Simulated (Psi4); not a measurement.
# B3LYP/6-31G(d) (spherical functions) run of H2SZn (SMILES [SH][ZnH])

What is the energy change on altering one bond length of H2SZn at B3LYP/6-31G* (spherical functions)? 

The calculation is run with Psi4 1.11.

## Step 1: The system as given

H2SZn has 4 atoms, charge 0, and is taken as a singlet. As SMILES, `[SH][ZnH]`. Geometry: relaxed at PBE0-D4/def2-TZVP.

Bond lengths: S1–Zn2 2.172 Å, S1–H3 1.345 Å, Zn2–H4 1.532 Å. Angles: S1–Zn2–H4 179.1°, Zn2–S1–H3 92.7°.

## Step 2: The energy at B3LYP/6-31G(d) (spherical functions)

File calc.in:

```
memory 1600 mb

molecule molecule1 {
  S     -0.14909939    -2.77562973     0.58373640
  Zn    -0.64364072     1.06504964    -0.77856716
  H      1.92581989    -2.16335847     1.91769407
  H     -1.02801101     3.75998807    -1.76122475
  units bohr
  symmetry c1
}

set globals {
  puream true
  e_convergence 1e-09
  d_convergence 1e-08
  scf_type pk
  dft_radial_points 99
  dft_spherical_points 590
}

e, wfn = energy('b3lyp/6-31G*', return_wfn=True)
oeprop(wfn, 'QUADRUPOLE', 'WIBERG_LOWDIN_INDICES', 'DIPOLE', title='B3LYP')
print_variables()
```

Command:

```sh
$ psi4 calc.in calc.out -n 1
```

calc.out, shortened:

```text
[...]
  Running in c1 symmetry.
[...]
  Nuclear repulsion =  142.095423634156958
[...]
  Multiplicity = 1
[...]
  Nalpha       = 24
  Nbeta        = 24
[...]
    Number of basis functions: 56
[...]
   @RKS iter   1: -2176.29895007194455   -8.49127e-01   5.22148e-02 ADIIS/DIIS
[...]
   @RKS iter  13: -2178.50773532463563    4.54747e-13   1.17902e-09 DIIS
[...]
```

It took 13 s on 1 thread of Intel Xeon Platinum 8259CL at 2.50GHz (Skylake/Cascade Lake), shared host; peak memory 0.53 GiB.

## Step 3: The distorted shape at the same level

File job.in:

```
memory 1.6 GB

molecule system {
  0 1
  S
  Zn 1 r2
  H 1 r3 2 a3
  H 2 r4 3 a4 1 d4

  r2 = 2.172288
  r3 = 2.420899
  a3 = 92.70208
  r4 = 1.531513
  a4 = 134.26567
  d4 = 179.99664
  units angstrom
  symmetry c1
  no_reorient
  no_com
}

set {
  basis 6-31G*
  reference rks
  puream true
  e_convergence 1e-09
  d_convergence 1e-08
  scf_type pk
  dft_radial_points 99
  dft_spherical_points 590
}

result, w = energy("b3lyp", return_wfn=True)
oeprop(w, "MAYER_INDICES", "LOWDIN_CHARGES", "DIPOLE")
```

Command:

```sh
$ psi4 -i job.in -o job.out -n 1
```

job.out, shortened:

```text
[...]
  Running in c1 symmetry.
[...]
  Nuclear repulsion =  137.965986047293569
[...]
  Multiplicity = 1
[...]
  Nalpha       = 24
  Nbeta        = 24
[...]
    Number of basis functions: 56
[...]
   @RKS iter   2: -2131.55698476439466    4.43253e+01   1.11675e-01 ADIIS
[...]
   @RKS iter  14: -2178.38549341918224   -1.40972e-11   9.41150e-09 DIIS
[...]
 Multipole Moments:
 ------------------------------------------------------------------------------------
     Multipole            Electronic (a.u.)      Nuclear  (a.u.)        Total (a.u.)
 ------------------------------------------------------------------------------------
 L = 1.  Multiply by 2.5417464519 to convert [e a0] to [Debye]
 Dipole X            :         -0.0000906            0.0000615           -0.0000291
 Dipole Y            :         -2.1606025            2.2898344            0.1292319
 Dipole Z            :          2.5268377           -2.0639316            0.4629061
 Magnitude           :                                                    0.4806069
[...]
```

Wall time 13 s (1 thread of Intel Xeon Platinum 8259CL at 2.50GHz (Skylake/Cascade Lake), shared host); peak memory 0.53 GiB.

## Step 4: Summary of results

At B3LYP/6-31G* (spherical functions):

```
                                                         quantity           value
                                        first shape: total energy  -2178.50774 Eh
                                       first shape: dipole moment          1.46 D
                                         first shape: HOMO energy        -6.94 eV
                                         first shape: LUMO energy        -0.92 eV
                                       first shape: HOMO–LUMO gap         6.02 eV
                                    distorted shape: total energy  -2178.38549 Eh
                                   distorted shape: dipole moment          1.22 D
                                     distorted shape: HOMO energy        -7.06 eV
                                     distorted shape: LUMO energy        -4.47 eV
                                   distorted shape: HOMO–LUMO gap         2.58 eV
energy change with the S1–H3 bond stretched from 1.345 to 2.421 Å        3.326 eV
```

What this shows: One bond (distorted shape) is far stretched, which a spin-restricted single reference describes badly; a broken-symmetry solution may lie lower. With the S1–H3 bond stretched from 1.345 to 2.421 Å the energy rises by 3.33 eV (77 kcal/mol). The first shape isn't relaxed at this level, so the change isn't measured from a minimum. A restricted reference can't describe the breaking bond well at this length.
